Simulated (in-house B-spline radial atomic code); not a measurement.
# Mt²⁺: excited configurations

Wanted: excitation energies of Mt²⁺ as differences of total energies (ΔSCF).

Program: in-house B-spline radial atomic code version 1. Level of theory: scalar-relativistic (spin-free one-electron X2C) M06-2X, spin-polarised, spherical density, exact exchange averaged over the configuration, Fermi nucleus, basis-set limit. These are calculated values, not measurements, unless marked.

## Step 1: Starting point

* element: meitnerium (Z = 109)
* charge: +2
* electrons: 107
* configuration: [Rn] 5f14 6d5 7s2
* Hamiltonian: scalar-relativistic (X2C)
* nucleus: Fermi, rms radius 6.020 fm

The outer shells:

[Rn] 5f14 6d5 7s2
```
[Rn] core
5f [↑↓][↑↓][↑↓][↑↓][↑↓][↑↓][↑↓]
6d [↑ ][↑ ][↑ ][↑ ][↑ ]
7s [↑↓]
```

Where spins are not typed, each open shell is filled with up spins first.

The configuration is taken from the isoelectronic series, and need not be the lowest at this charge.

Input settings:

```ini
Z = 109
electrons = 107.0
configuration = [Rn] 5f14 6d5 7s2
hamiltonian = x2c
method = m062x
spin_polarised = True
nucleus = fermi
rms_radius = 6.019619753085271
mass_number = 277
atomic_mass = 277.153525
speed_of_light = 137.035999084
exact_exchange = averaged over the configuration
```

From the earlier run of the reference: total energy -43687.287517 hartree. Levels, eight at most:

```
orbital  occupation  energy (eV)  <r> (bohr)
6s down           1      -143.80      0.9955
  6p up           3      -82.541       1.245
  5f up           7      -79.676      0.7788
5f down           7      -78.745      0.7721
6p down           3      -78.273       1.216
  6d up           5      -30.496       1.769
  7s up           1      -29.188       2.341
7s down           1      -25.036       2.527
```

## Step 2: Configuration [Xe] 4f14 5d10 5f14 6s2 6p5 6d5 7s2 8s1

Changes to the settings of step 1:

```diff
@@ -2,3 +2,3 @@
 electrons = 107.0
-configuration = [Rn] 5f14 6d5 7s2
+configuration = [Xe] 4f14 5d10 5f14 6s2 6p5 6d5 7s2 8s1
 hamiltonian = x2c
```

Launch:

```sh
> python run_scf.py task.json out
```

One command runs all members of the session, one after another, from task.json.

Results of the run (chosen fields of its result record, rounded):

```text
{
  "status": "converged",
  "iterations": 22,
  "energy [hartree]": {"total": -43684.8377527, "kinetic": 60569.6176149, "nuclear": -119281.669287, "coulomb": 15708.0172913, "exact_exchange": -358.235398013, "xc": -322.56797353},
  "orbitals [hartree, bohr; first row names the columns]": [
    ["name", "occ", "eps", "<r>"],
    ["1s up", 1.0, -6544.5776, 0.0092851],
    ["1s down", 1.0, -6544.5715, 0.0092851],
    ["2s up", 1.0, -1317.0974, 0.042119],
    ["2s down", 1.0, -1317.0863, 0.042119],
    ["2p up", 3.0, -1025.6797, 0.041881],
    ["2p down", 3.0, -1025.6656, 0.041881],
    ["3s up", 1.0, -352.60773, 0.11204],
    ["3s down", 1.0, -352.59798, 0.11204],
    ["3p up", 3.0, -274.15805, 0.11985],
    ["3p down", 3.0, -274.14788, 0.11985],
    ["3d up", 5.0, -217.16352, 0.11186],
    ["3d down", 5.0, -217.15348, 0.11187],
    ["4s up", 1.0, -100.65707, 0.24093],
    ["4s down", 1.0, -100.63935, 0.24093],
    ["4p up", 3.0, -74.994743, 0.26612],
    ["4p down", 3.0, -74.976011, 0.26613],
    ["4d up", 5.0, -53.528377, 0.27697],
    ["4d down", 5.0, -53.509176, 0.277],
    ["5s up", 1.0, -26.556938, 0.47879],
    ["5s down", 1.0, -26.529156, 0.47882],
    ["5p up", 3.0, -17.895087, 0.54743],
    ["5p down", 3.0, -17.861304, 0.54771],
    ["4f up", 7.0, -34.029544, 0.26399],
    ["4f down", 7.0, -34.01918, 0.26397],
    ["5d up", 5.0, -10.183728, 0.62747],
    ["5d down", 5.0, -10.143671, 0.627],
    ["5f up", 7.0, -3.2977975, 0.77567],
    ["5f down", 7.0, -3.2446317, 0.76659],
    ["6s up", 1.0, -5.7123104, 0.99952],
    ["6s down", 1.0, -5.542035, 0.9862],
    ["6p up", 3.0, -3.3674285, 1.2295],
    ["6p down", 2.0, -3.1319462, 1.2036],
    ["6d up", 5.0, -1.3824635, 1.6802],
    ["7s up", 1.0, -1.253073, 2.2111],
    ["7s down", 1.0, -1.0987862, 2.4256],
    ["8s up", 1.0, -0.46543216, 4.92]
  ],
  "sum_r [bohr^k]": {"-1": 1183.518, "1": 58.31061, "2": 84.34394},
  "energy_minus_base [hartree]": 2.44976416
}
```

Run time: 2 s. Hardware: 1 thread, shared host.

energy_minus_base is the energy less that of the reference run. Meta-GGA runs start from a PBE run whose iterations are not counted.

## Step 3: Configuration [Rn] 5f14 6d4 7s2 7f1

Changes to the settings of step 2:

```diff
@@ -2,3 +2,3 @@
 electrons = 107.0
-configuration = [Xe] 4f14 5d10 5f14 6s2 6p5 6d5 7s2 8s1
+configuration = [Rn] 5f14 6d4 7s2 7f1
 hamiltonian = x2c
```

Main fields:

```text
{
  "status": "converged",
  "warnings": ["restarted with heavier damping"],
  "iterations": 100,
  "energy [hartree]": {"total": -43686.3245481, "kinetic": 60571.9000324, "nuclear": -119289.266758, "coulomb": 15711.944329, "exact_exchange": -358.271299149, "xc": -322.630852441},
  "orbitals [hartree, bohr; first row names the columns]": [
    ["name", "occ", "eps", "<r>"],
    ["1s up", 1.0, -6544.5066, 0.0092851],
    ["1s down", 1.0, -6544.5072, 0.0092851],
    ["2s up", 1.0, -1317.0454, 0.04212],
    ["2s down", 1.0, -1317.0396, 0.04212],
    ["2p up", 3.0, -1025.6267, 0.041882],
    ["2p down", 3.0, -1025.62, 0.041881],
    ["3s up", 1.0, -352.56178, 0.11204],
    ["3s down", 1.0, -352.55797, 0.11204],
    ["3p up", 3.0, -274.11224, 0.11985],
    ["3p down", 3.0, -274.10875, 0.11985],
    ["3d up", 5.0, -217.11857, 0.11186],
    ["3d down", 5.0, -217.11276, 0.11187],
    ["4s up", 1.0, -100.60959, 0.24093],
    ["4s down", 1.0, -100.60174, 0.24093],
    ["4p up", 3.0, -74.947278, 0.26612],
    ["4p down", 3.0, -74.939506, 0.26612],
    ["4d up", 5.0, -53.480763, 0.27698],
    ["4d down", 5.0, -53.470082, 0.277],
    ["5s up", 1.0, -26.508134, 0.47879],
    ["5s down", 1.0, -26.495231, 0.47874],
    ["5p up", 3.0, -17.845136, 0.54742],
    ["5p down", 3.0, -17.828099, 0.54736],
    ["4f up", 7.0, -33.984023, 0.26399],
    ["4f down", 7.0, -33.978581, 0.26398],
    ["5d up", 5.0, -10.131812, 0.62786],
    ["5d down", 5.0, -10.108303, 0.62774],
    ["6s up", 1.0, -5.6691024, 1.0029],
    ["6s down", 1.0, -5.6097349, 0.99419],
    ["6p up", 3.0, -3.3345996, 1.2364],
    ["6p down", 3.0, -3.1921536, 1.2104],
    ["5f up", 7.0, -3.2482381, 0.777],
    ["5f down", 7.0, -3.2199522, 0.7712],
    ["6d up", 4.0, -1.3950874, 1.7084],
    ["7s up", 1.0, -1.2810451, 2.2603],
    ["7s down", 1.0, -1.1474482, 2.4135],
    ["7f up", 1.0, -0.21704818, 8.3672]
  ],
  "sum_r [bohr^k]": {"-1": 1183.585, "1": 61.52952, "2": 140.7466},
  "energy_minus_base [hartree]": 0.962968709
}
```

It took 15 s on 1 thread, shared host.

## Step 4: Run with [Rn] 5f14 6d4 6f1 7s2

Changes to the settings of step 3:

```diff
@@ -2,3 +2,3 @@
 electrons = 107.0
-configuration = [Rn] 5f14 6d4 7s2 7f1
+configuration = [Rn] 5f14 6d4 6f1 7s2
 hamiltonian = x2c
```

Main fields:

```text
{
  "status": "converged",
  "iterations": 25,
  "energy [hartree]": {"total": -43686.4223574, "kinetic": 60572.0076742, "nuclear": -119294.647468, "coulomb": 15717.134289, "exact_exchange": -358.272891573, "xc": -322.643961049},
  "orbitals [hartree, bohr; first row names the columns]": [
    ["name", "occ", "eps", "<r>"],
    ["1s up", 1.0, -6544.4574, 0.0092851],
    ["1s down", 1.0, -6544.4579, 0.0092851],
    ["2s up", 1.0, -1316.9963, 0.04212],
    ["2s down", 1.0, -1316.9905, 0.04212],
    ["2p up", 3.0, -1025.5776, 0.041882],
    ["2p down", 3.0, -1025.5709, 0.041881],
    ["3s up", 1.0, -352.51297, 0.11204],
    ["3s down", 1.0, -352.50909, 0.11204],
    ["3p up", 3.0, -274.0634, 0.11985],
    ["3p down", 3.0, -274.0599, 0.11985],
    ["3d up", 5.0, -217.0697, 0.11186],
    ["3d down", 5.0, -217.06389, 0.11187],
    ["4s up", 1.0, -100.56081, 0.24093],
    ["4s down", 1.0, -100.55285, 0.24093],
    ["4p up", 3.0, -74.89847, 0.26612],
    ["4p down", 3.0, -74.890635, 0.26612],
    ["4d up", 5.0, -53.431957, 0.27698],
    ["4d down", 5.0, -53.421215, 0.277],
    ["5s up", 1.0, -26.459396, 0.47879],
    ["5s down", 1.0, -26.446339, 0.47875],
    ["5p up", 3.0, -17.796323, 0.54742],
    ["5p down", 3.0, -17.779228, 0.54736],
    ["4f up", 7.0, -33.935187, 0.26399],
    ["4f down", 7.0, -33.929746, 0.26398],
    ["5d up", 5.0, -10.082982, 0.62786],
    ["5d down", 5.0, -10.059422, 0.62774],
    ["6s up", 1.0, -5.62064, 1.0029],
    ["6s down", 1.0, -5.5607539, 0.99422],
    ["6p up", 3.0, -3.2862768, 1.2363],
    ["6p down", 3.0, -3.1433484, 1.2104],
    ["5f up", 7.0, -3.1994286, 0.77703],
    ["5f down", 7.0, -3.1710647, 0.77121],
    ["6d up", 4.0, -1.3455009, 1.7027],
    ["6f up", 1.0, -0.31960926, 5.3457],
    ["7s up", 1.0, -1.2262951, 2.2373],
    ["7s down", 1.0, -1.101496, 2.4311]
  ],
  "sum_r [bohr^k]": {"-1": 1183.635, "1": 58.48001, "2": 88.74709},
  "energy_minus_base [hartree]": 0.865159456
}
```

Wall time 2.4 s (1 thread, shared host).

## Step 5: Configuration [Rn] 5f13 6d5 7s2 7d1

Changes to the settings of step 4:

```diff
@@ -2,3 +2,3 @@
 electrons = 107.0
-configuration = [Rn] 5f14 6d4 6f1 7s2
+configuration = [Rn] 5f13 6d5 7s2 7d1
 hamiltonian = x2c
```

Main fields:

```text
{
  "status": "converged",
  "warnings": ["states collapsed into the nucleus by a negative tau potential were left out of the aufbau"],
  "iterations": 32,
  "energy [hartree]": {"total": -43684.7653589, "kinetic": 60571.7661043, "nuclear": -119264.732233, "coulomb": 15688.474876, "exact_exchange": -357.857673068, "xc": -322.416433023},
  "orbitals [hartree, bohr; first row names the columns]": [
    ["name", "occ", "eps", "<r>"],
    ["1s up", 1.0, -6544.7387, 0.0092851],
    ["1s down", 1.0, -6544.7393, 0.0092851],
    ["2s up", 1.0, -1317.2985, 0.04212],
    ["2s down", 1.0, -1317.2899, 0.04212],
    ["2p up", 3.0, -1025.8802, 0.041882],
    ["2p down", 3.0, -1025.8702, 0.041882],
    ["3s up", 1.0, -352.84926, 0.11204],
    ["3s down", 1.0, -352.83498, 0.11204],
    ["3p up", 3.0, -274.40049, 0.11986],
    ["3p down", 3.0, -274.3846, 0.11985],
    ["3d up", 5.0, -217.40607, 0.11187],
    ["3d down", 5.0, -217.38443, 0.11187],
    ["4s up", 1.0, -100.88928, 0.24092],
    ["4s down", 1.0, -100.87012, 0.24092],
    ["4p up", 3.0, -75.224317, 0.2661],
    ["4p down", 3.0, -75.205191, 0.26609],
    ["4d up", 5.0, -53.757543, 0.27695],
    ["4d down", 5.0, -53.733982, 0.27696],
    ["5s up", 1.0, -26.775729, 0.47854],
    ["5s down", 1.0, -26.728967, 0.47835],
    ["5p up", 3.0, -18.103754, 0.54668],
    ["5p down", 3.0, -18.040673, 0.54654],
    ["4f up", 7.0, -34.264779, 0.26393],
    ["4f down", 7.0, -34.241047, 0.26407],
    ["5d up", 5.0, -10.373795, 0.62535],
    ["5d down", 5.0, -10.285186, 0.62557],
    ["6s up", 1.0, -5.7972926, 0.99316],
    ["6s down", 1.0, -5.7070161, 0.98532],
    ["6p up", 3.0, -3.413119, 1.219],
    ["6p down", 3.0, -3.2309378, 1.1951],
    ["5f up", 7.0, -3.4489074, 0.76617],
    ["5f down", 6.0, -3.3810794, 0.76103],
    ["6d up", 5.0, -1.3935092, 1.6644],
    ["7s up", 1.0, -1.2506832, 2.2144],
    ["7s down", 1.0, -1.1058453, 2.4097],
    ["7d up", 1.0, -0.40723706, 4.809]
  ],
  "sum_r [bohr^k]": {"-1": 1183.362, "1": 58.35612, "2": 83.37869},
  "energy_minus_base [hartree]": 2.52215789
}
```

Wall time 3 s (1 thread, shared host).

## Step 6: All configurations in order

| net move | configuration | 2|M_S|+1 | energy above the reference (eV) | largest <r> (bohr) |
| --- | --- | --- | --- | --- |
| 6d → 6f | [Rn] 5f14 6d4 6f1 7s2 | 6 | 23.542 | 5.35 |
| 6d → 7f | [Rn] 5f14 6d4 7s2 7f1 | 6 | 26.204 | 8.37 |
| 6p → 8s | [Xe] 4f14 5d10 5f14 6s2 6p5 6d5 7s2 8s1 | 8 | 66.661 | 4.92 |
| 5f → 7d | [Rn] 5f13 6d5 7s2 7d1 | 8 | 68.631 | 4.81 |

At the bottom stands 6d → 6f (23.542 eV), at the top 5f → 7d (68.631 eV). 2 of them lie more than 60 % above minus the reference's highest level (25.036 eV), in the range where a state can decay by emitting an electron. The reference has 2|M_S|+1 = 6; 2 of the configurations differ from it in spin. These are spherical averages at the typed spins, not spectroscopic levels.
